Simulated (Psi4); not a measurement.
# GaH2Cl (SMILES [Cl][GaH2]): a chain of runs, part 2 of 2

Psi4 1.11. The steps go on from the part before.

## 3. A geometry optimisation at PBE0-D4/def2-TZVP (density fitting) (run 2)

Input file clgah2.in:

```
memory 3.3 GB

molecule molecule1 {
  0 1
  Cl    -1.765205     0.551384    -0.792980
  Ga     0.144218    -0.067743     0.035662
  H      0.490785    -1.585610    -0.164732
  H      0.959881     1.073397     0.740344
  units angstrom
  symmetry c1
}

set basis def2-TZVP
set scf_type df
set geom_maxiter 50
set max_force_g_convergence 0.0002

E, wfn = optimize("pbe0-d4", return_wfn=True)
```

The run is started by

```bash
psi4 -i clgah2.in -o clgah2.out -n 2
```

clgah2.out:

```text
Psi4 1.11 release

gradient() will perform analytic gradient computation.

   => Loading Basis Set <=

    Name: DEF2-TZVP
    Role: ORBITAL
    Keyword: BASIS

   => PBE0-D4(BJ,EEQ)ATM: Empirical Dispersion <=

        a1 =       0.400856
        a2 =       5.029288
       alp =      16.000000
        s6 =       1.000000
        s8 =       1.200655
        s9 =       1.000000
        ga =       3.000000
        gc =       2.000000
        wf =       6.000000

         ---------------------------------------------------------
                                   SCF
                              RKS Reference
                        2 Threads,   3147 MiB Core
         ---------------------------------------------------------

  ==> Geometry <==

    Molecular point group: c1
    Full point group: C1

    Geometry (in Angstrom), charge = 0, multiplicity = 1:

       Center              X                  Y                   Z               Mass
    ------------   -----------------  -----------------  -----------------  -----------------
         CL          -1.290038995831     0.418291662066    -0.559843912384    34.968852682000
         GA           0.619384004169    -0.200835337934     0.268798087616    68.925573500000
         H            0.965951004169    -1.718702337934     0.068404087616     1.007825032230
         H            1.435047004169     0.940304662066     0.973480087616     1.007825032230

  Running in c1 symmetry.

  Rotational constants: A =      4.12521  B =      0.14887  C =      0.14369 [cm^-1]
  Rotational constants: A = 123670.54452  B =   4463.15714  C =   4307.69631 [MHz]
  Nuclear repulsion =  155.181401891840949

  Charge       = 0
  Multiplicity = 1
  Electrons    = 50
  Nalpha       = 25
  Nbeta        = 25

  ==> Algorithm <==

  SCF Algorithm Type is DF.
  DIIS enabled.
  MOM disabled.
  Fractional occupation disabled.
  Guess Type is SAD.
  Energy threshold   = 1.00e-08
  Density threshold  = 1.00e-08
  Integral threshold = 1.00e-12

  ==> Primary Basis <==

  Basis Set: DEF2-TZVP
    Blend: DEF2-TZVP
    Number of shells: 37
    Number of basis functions: 97
    Number of Cartesian functions: 109
    Spherical Harmonics?: true
    Max angular momentum: 3

  ==> DFT Potential <==

   => LibXC <=

    Version 7.1.2

   => Composite Functional: PBE0-D4BJEEQATM <=

    PBE0-d4bjeeqatm Hyb-GGA Exchange-Correlation Functional

    Deriv               =              1
    GGA                 =           TRUE
    Meta                =          FALSE

    Exchange Hybrid     =           TRUE
    MP2 Hybrid          =          FALSE

   => Exchange Functionals <=

    0.7500   Perdew, Burke & Ernzerhof

   => Exact (HF) Exchange <=

    0.2500               HF

   => Correlation Functionals <=

    1.0000   Perdew, Burke & Ernzerhof

   => LibXC Density Thresholds  <==

    XC_HYB_GGA_XC_PBEH:  1.00E-15

   => Molecular Quadrature <=

    Radial Scheme          =       TREUTLER
    Pruning Scheme         =           NONE
    Nuclear Scheme         =       TREUTLER

    Blocking Scheme        =         OCTREE
    BS radius alpha        =              1
    Pruning alpha          =              1
    Radial Points          =             75
    Spherical Points       =            302
    Total Points           =          86679
    Total Blocks           =            713
    Max Points             =            255
    Max Functions          =             96
    Weights Tolerance      =       1.00E-15

   => Loading Basis Set <=

    Name: (DEF2-TZVP AUX)
    Role: JKFIT
    Keyword: DF_BASIS_SCF

  ==> Integral Setup <==

  DFHelper Memory: AOs need 0.034 GiB; user supplied 2.114 GiB.
  SCF_SUBTYPE=INCORE selected. In-core MEM_DF algorithm will be used.
  Using in-core AOs.

  ==> MemDFJK: Density-Fitted J/K Matrices <==

    J tasked:                   Yes
    K tasked:                   Yes
    wK tasked:                   No
    Memory [MiB]:              2164
    Algorithm:                 Core
    Schwarz Cutoff:           1E-12
    Mask sparsity (%):       1.5517
    Fitting Condition:        1E-10

   => Auxiliary Basis Set <=

  Basis Set: (DEF2-TZVP AUX)
    Blend: DEF2-UNIVERSAL-JKFIT
    Number of shells: 110
    Number of basis functions: 430
    Number of Cartesian functions: 566
    Spherical Harmonics?: true
    Max angular momentum: 5

  Cached 100.0% of DFT collocation blocks in 0.191 [GiB].

  Minimum eigenvalue in the overlap matrix is 7.9404183865E-03.
  Reciprocal condition number of the overlap matrix is 1.8317870220E-03.
    Using symmetric orthogonalization.

  ==> Pre-Iterations <==

  SCF Guess: Superposition of Atomic Densities via on-the-fly atomic UHF (no occupation information).

   -------------------------
    Irrep   Nso     Nmo
   -------------------------
     A         97      97
   -------------------------
    Total      97      97
   -------------------------

  ==> Iterations <==

                           Total Energy        Delta E     RMS |[F,P]|

   @DF-RKS iter SAD: -2382.50037237505649   -2.38250e+03   0.00000e+00
[... 3 lines left out ...]
   @DF-RKS iter   4: -2385.89736055838830   -2.16980e+00   9.99206e-04 DIIS/ADIIS
[... 3 lines left out ...]
   @DF-RKS iter   8: -2385.90140861474174   -1.90728e-06   9.50402e-06 DIIS
[... 3 lines left out ...]
   @DF-RKS iter  12: -2385.90140905113594   -3.18323e-12   3.99919e-09 DIIS
[... 37 lines left out ...]
    Nuclear Repulsion Energy =            155.1814018918409488
[... 3 lines left out ...]
    Empirical Dispersion Energy =          -0.0019221345414467
[... 17 lines left out ...]
 Dipole Y            :         -0.4324599            0.2015678           -0.2308921
[... 121 lines left out ...]
	Measures of convergence in internal coordinates in au.
[... 124 lines left out ...]
                           Total Energy        Delta E     RMS |[F,P]|
[... 4 lines left out ...]
   @DF-RKS iter   3: -2385.90164634283701   -1.24359e-05   8.18064e-06 DIIS
[... 3 lines left out ...]
   @DF-RKS iter   7: -2385.90164645406730   -1.36424e-10   1.34785e-08 DIIS
[... 14 lines left out ...]
  @DF-RKS Final Energy: -2385.90164645407049
[... 6 lines left out ...]
    DFT Exchange-Correlation Energy =     -78.2452730194305559
[... 17 lines left out ...]
 Dipole X            :          1.3078703           -0.6174049            0.6904654
[... 89 lines left out ...]
	                                 ==> Convergence Check <==
[... 75 lines left out ...]
    Weights Tolerance      =       1.00E-15
[... 34 lines left out ...]
   @DF-RKS iter   2: -2385.90164978249459   -2.01095e-07   2.23657e-05 DIIS
[... 3 lines left out ...]
   @DF-RKS iter   6: -2385.90165214208446   -7.36691e-11   8.32695e-08 DIIS
[... 14 lines left out ...]
  @DF-RKS Final Energy: -2385.90165214212175
[... 6 lines left out ...]
    DFT Exchange-Correlation Energy =     -78.2459696589474021
[... 17 lines left out ...]
 Dipole X            :          1.2738692           -0.5995238            0.6743454
[... 89 lines left out ...]
	                                 ==> Convergence Check <==
[... 75 lines left out ...]
    Weights Tolerance      =       1.00E-15
[... 23 lines left out ...]
   @DF-RKS iter   2: -2385.90128044844460   -3.42659e-06   8.88875e-05 DIIS
[... 3 lines left out ...]
   @DF-RKS iter   6: -2385.90131784043297   -1.80262e-09   3.55682e-07 DIIS
[... 9 lines left out ...]
    Final Occupation by Irrep:
[... 11 lines left out ...]
    Two-Electron Energy =                1169.8670412313022098
[... 3 lines left out ...]
    Total Energy =                      -2385.9013178411601075
[... 58 lines left out ...]
    Weights Tolerance      =       1.00E-15
[... 54 lines left out ...]
	  Convergence Criteria              o    2.00e-04 *             o             o             o
[... 89 lines left out ...]
   @DF-RKS iter   1: -2385.90161713865245   -2.01549e-03   7.82073e-05 DIIS
[... 3 lines left out ...]
   @DF-RKS iter   5: -2385.90165826810062   -6.16537e-08   9.30587e-07 DIIS
[... 3 lines left out ...]
  Energy and wave function converged.
[... 17 lines left out ...]
    One-Electron Energy =               -3633.3298027334080871
[... 3 lines left out ...]
    VV10 Nonlocal Energy =                  0.0000000000000000
[... 17 lines left out ...]
 Dipole Z            :          0.5528642           -0.2605316            0.2923326
[... 94 lines left out ...]
	   Step    Total Energy     Delta E     Max Force     RMS Force      Max Disp      RMS Disp
[... 90 lines left out ...]
   @DF-RKS iter   0: -2385.90178805630967   -2.38590e+03   1.75706e-05
[... 3 lines left out ...]
   @DF-RKS iter   4: -2385.90165871353202   -5.07043e-10   1.86632e-07 DIIS
[... 3 lines left out ...]
  Energy and wave function converged.
[... 11 lines left out ...]
       1A   -372.930723     2A   -101.684553     3A    -46.077115
       4A    -40.792233     5A    -40.788434     6A    -40.787310
       7A     -9.511245     8A     -7.242358     9A     -7.239106
[... 4 lines of this table left out ...]
      22A     -0.362695    23A     -0.361460    24A     -0.337915
      25A     -0.310540

    Virtual:

      26A     -0.066887    27A      0.003545    28A      0.037468
      29A      0.115438    30A      0.139612    31A      0.157796
      32A      0.172551    33A      0.189111    34A      0.195982
[... 20 lines of this table left out ...]
      95A     10.800385    96A     11.084072    97A     24.830200

    Final Occupation by Irrep:
              A
    DOCC [    25 ]
    NA   [    25 ]
    NB   [    25 ]

  @DF-RKS Final Energy: -2385.90165871361114

   => Energetics <=

    Nuclear Repulsion Energy =            156.7815842635807542
    One-Electron Energy =               -3633.3923266364131450
    Two-Electron Energy =                1168.9569611095053006
    DFT Exchange-Correlation Energy =     -78.2459474898972758
    Empirical Dispersion Energy =          -0.0019299603870125
    VV10 Nonlocal Energy =                  0.0000000000000000
    Total Energy =                      -2385.9016587136111411

Computation Completed

Properties will be evaluated at   0.000000,   0.000000,   0.000000 [a0]

Properties computed using the SCF density matrix

 Multipole Moments:

 ------------------------------------------------------------------------------------
     Multipole            Electronic (a.u.)      Nuclear  (a.u.)        Total (a.u.)
 ------------------------------------------------------------------------------------

 L = 1.  Multiply by 2.5417464519 to convert [e a0] to [Debye]
 Dipole X            :          1.2771982           -0.6032118            0.6739864
 Dipole Y            :         -0.4136128            0.1952572           -0.2183556
 Dipole Z            :          0.5529638           -0.2608976            0.2920662
 Magnitude           :                                                    0.7663155

 ------------------------------------------------------------------------------------

	total time  =          5 seconds =       0.08 minutes

         ------------------------------------------------------------
                                   SCF GRAD
         ------------------------------------------------------------

  ==> Geometry <==

    Molecular point group: c1
    Full point group: C1

    Geometry (in Angstrom), charge = 0, multiplicity = 1:

       Center              X                  Y                   Z               Mass
    ------------   -----------------  -----------------  -----------------  -----------------
         CL          -1.276669487896     0.413816128139    -0.553842502517    34.968852682000
         GA           0.612800508272    -0.198627699872     0.265832900307    68.925573500000
         H            0.961534434015    -1.702597770001     0.070401120129     1.007825032230
         H            1.425825172227     0.928507952124     0.966040461778     1.007825032230

  Nuclear repulsion =  156.781584263580754

   => Molecular Quadrature <=

    Radial Scheme          =       TREUTLER
    Pruning Scheme         =           NONE
    Nuclear Scheme         =       TREUTLER

    Blocking Scheme        =         OCTREE
    BS radius alpha        =              1
    Pruning alpha          =              1
    Radial Points          =             75
    Spherical Points       =            302
    Total Points           =          86672
    Total Blocks           =            708
    Max Points             =            255
    Max Functions          =             96
    Weights Tolerance      =       1.00E-15

  -Total Gradient:
     Atom            X                  Y                   Z
    ------   -----------------  -----------------  -----------------
       1        0.000058180237    -0.000020949391     0.000031529794
       2        0.000044779881    -0.000005418537    -0.000007370820
       3       -0.000041860875    -0.000035256707    -0.000019232312
       4       -0.000026801506     0.000050516550     0.000009925940

	total time  =          3 seconds =       0.05 minutes

    			-----------------------------------------

    			 OPTKING 3.0: for geometry optimizations

    			        with contributions from

    			-----------------------------------------

	                            ===> Fragment 1 <==

	 Z (Atomic Numbers)          Masses                          Geom
	      17.000000            34.968853         -2.41255568  0.78199915 -1.04661065
	      31.000000            68.925573          1.15802513 -0.37535195  0.50235138
	       1.000000             1.007825          1.81703674 -3.21744349  0.13303884
	       1.000000             1.007825          2.69441908  1.75462573  1.82555190

	 - Coordinate -           - BOHR/RAD -       - ANG/DEG -
	 R(1,2)           =         4.060516           2.148733
	 R(2,3)           =         2.940778           1.556192
	 R(2,4)           =         2.940777           1.556192
[... 5 lines of this table left out ...]
	 O(4,2,1,3)       =         0.000478           0.027399

	        --- Internal Coordinate Step in ANG or DEG, aJ/ANG or AJ/DEG ---
	-------------------------------------------------------------------------------
	           Coordinate      Previous         Force          Change          New
	           ----------      --------        ------          ------        ------
	               R(1,2)       2.14873        0.00049        0.00005       2.14878
	               R(2,3)       1.55619       -0.00019       -0.00002       1.55617
	               R(2,4)       1.55619       -0.00019       -0.00002       1.55617
[... 5 lines of this table left out ...]
	           O(4,2,1,3)       0.02740       -0.00000       -0.02705       0.00035
	-------------------------------------------------------------------------------

	                                 ==> Convergence Check <==

	Measures of convergence in internal coordinates in au.

	Criteria marked as inactive (o), active & met (*), and active & unmet ( ).

	----------------------------------------------------------------------------------------------
	   Step    Total Energy     Delta E     Max Force     RMS Force      Max Disp      RMS Disp
	----------------------------------------------------------------------------------------------
	  Convergence Criteria              o    2.00e-04 *             o             o             o
	----------------------------------------------------------------------------------------------
	     6   -2385.90165871   -4.43e-07 o    1.16e-04 *    5.28e-05 o    1.68e-03 o    7.46e-04 o  ~
	----------------------------------------------------------------------------------------------

Next Geometry in Ang
	Fragment 1 (Ang)

	   Cl  -1.2771952662   0.4140019351  -0.5541234078
	   Ga   0.6122013050  -0.1985073421   0.2657946367
	    H   0.9621901320  -1.7022117673   0.0707432225
	    H   1.4262944558   0.9278157847   0.9660175283

    Final optimized geometry and variables:
    Molecular point group: c1
    Full point group: C1

    Geometry (in Angstrom), charge = 0, multiplicity = 1:

    CL          -1.276669487896     0.413816128139    -0.553842502517
    GA           0.612800508272    -0.198627699872     0.265832900307
    H            0.961534434015    -1.702597770001     0.070401120129
    H            1.425825172227     0.928507952124     0.966040461778

    Psi4 run time: 0:01:32.69

[set-up sections that repeat, and orbital energies of the middle runs, are left out above]
```

Standard output:

```text
Optimizer: Optimization complete!
```

Run time: 96 s. Hardware: 2 threads of AMD EPYC (Zen 3), shared host; peak memory 0.57 GiB.

Step by step:

```
step  energy from the first frame kept (eV)  largest force (eV/Å)
   0                                 0.0000                0.3329
   1                                -0.0065                0.1143
   2                                -0.0066                0.0465
   3                                 0.0025                0.4151
   4                                -0.0068                0.0141
   5                                -0.0068                0.0036
```

After the run. Bond lengths: Cl1–Ga2 2.149 Å, Ga2–H3 1.556 Å, Ga2–H4 1.556 Å. Angles: Cl1–Ga2–H3 115.1°, Cl1–Ga2–H4 115.1°, H3–Ga2–H4 129.7°.

Runs 3 to 9 aren't shown in full; the table further down has their settings and results.

## 4. A single-point energy at MP2/def2-QZVPP (density fitting, density fitting for correlation) (run 10)

Input file clgah2.in:

```
memory 3300 MB

molecule molecule1 {
  0 1
  Cl    -1.751835     0.546908    -0.786979
  Ga     0.137635    -0.065535     0.032697
  H      0.486368    -1.569505    -0.162735
  H      0.950659     1.061600     0.732904
  symmetry c1
}

set {
  basis def2-QZVPP
  scf_type df
  num_frozen_docc 14
}

e_tot = energy('mp2')
```

The run is started by

```bash
psi4 clgah2.in clgah2.out -n 2
```

clgah2.out, shortened:

```text
[...]
  Running in c1 symmetry.
[...]
  Nuclear repulsion =  156.781595097188330
[...]
  Multiplicity = 1
[...]
  Nalpha       = 25
  Nbeta        = 25
[...]
    Number of basis functions: 219
[...]
   @DF-RHF iter   1: -2382.19366888795639   -2.48056e+00   1.57416e-02 DIIS/ADIIS
[...]
   @DF-RHF iter  12: -2384.02504366034009   -1.31877e-11   3.44750e-09 DIIS
[...]
  @DF-RHF Final Energy: -2384.02504366034009
   => Energetics <=
    Nuclear Repulsion Energy =            156.7815950971883296
    One-Electron Energy =               -3634.3506117285769506
    Two-Electron Energy =                1093.5439729710481060
    Total Energy =                      -2384.0250436603400885
[...]
```

It took 25 s on 2 threads of AMD EPYC (Zen 3), shared host; peak memory 0.54 GiB.

## 5. All runs side by side

```
run                                                                  level  geom maxiter  max force g convergence   energy (Eh)  dipole moment (D)  HOMO energy (eV)  LUMO energy (eV)  wall time
  1                                      PBE-D4/def2-SVP (density fitting)            60                   0.0005  -2385.412446               1.71             -6.96             -2.54       88 s
  2                                    PBE0-D4/def2-TZVP (density fitting)            50                   0.0002  -2385.901659               1.95             -8.45             -1.82       96 s
  3                                    PBE0-D4/def2-TZVP (density fitting)             –                        –       timeout                  –                 –                 –    4.3 min
  4                                    PBE-D4/def2-TZVPP (density fitting)             –                        –  -2385.822751               1.78             -7.13             -2.62       41 s
  5                                 r2SCAN-D4/def2-TZVPP (density fitting)             –                        –  -2386.265730               1.88             -7.46             -2.34       84 s
  6                                  B3LYP-D4/def2-TZVPP (density fitting)             –                        –  -2386.380678               1.90             -8.21             -2.11       36 s
  7                                   PBE0-D4/def2-TZVPP (density fitting)             –                        –  -2385.902132               1.94             -8.45             -1.83       49 s
  8                                   wB97M-V/def2-TZVPP (density fitting)             –                        –  -2386.172991               1.96            -10.74             -0.14       89 s
  9  CCSD(T)/def2-TZVPP (density fitting, density fitting for correlation)             –                        –       timeout                  –                 –                 –      2 min
 10      MP2/def2-QZVPP (density fitting, density fitting for correlation)             –                        –  -2384.711027                  –            -11.62              0.74       25 s
```

## 6. Summary of results

The summary covers parts 1 to 2.

```
                                                            quantity           value
                                run 10, MP2/def2-QZVPP: total energy  -2384.71103 Eh
         run 10, MP2/def2-QZVPP: HOMO energy (Hartree–Fock orbitals)       -11.62 eV
         run 10, MP2/def2-QZVPP: LUMO energy (Hartree–Fock orbitals)         0.74 eV
       run 10, MP2/def2-QZVPP: HOMO–LUMO gap (Hartree–Fock orbitals)        12.36 eV
run 10, MP2/def2-QZVPP: correlation energy (14 core orbitals frozen)      -686.0 mEh
```

Over runs 4, 5, 6, 7, 8 the dipole moment (its size) runs from 1.78 D (PBE-D4/def2-TZVPP) to 1.96 D (wB97M-V/def2-TZVPP). Over runs 4, 5, 6, 7, 8 the HOMO–LUMO gap runs from 4.50 eV (PBE-D4/def2-TZVPP) to 10.60 eV (wB97M-V/def2-TZVPP). Totals of different functionals can't be ranked against each other. All runs together took 15 min, the longest 4.3 min. 2 of the 10 runs did not end normally.
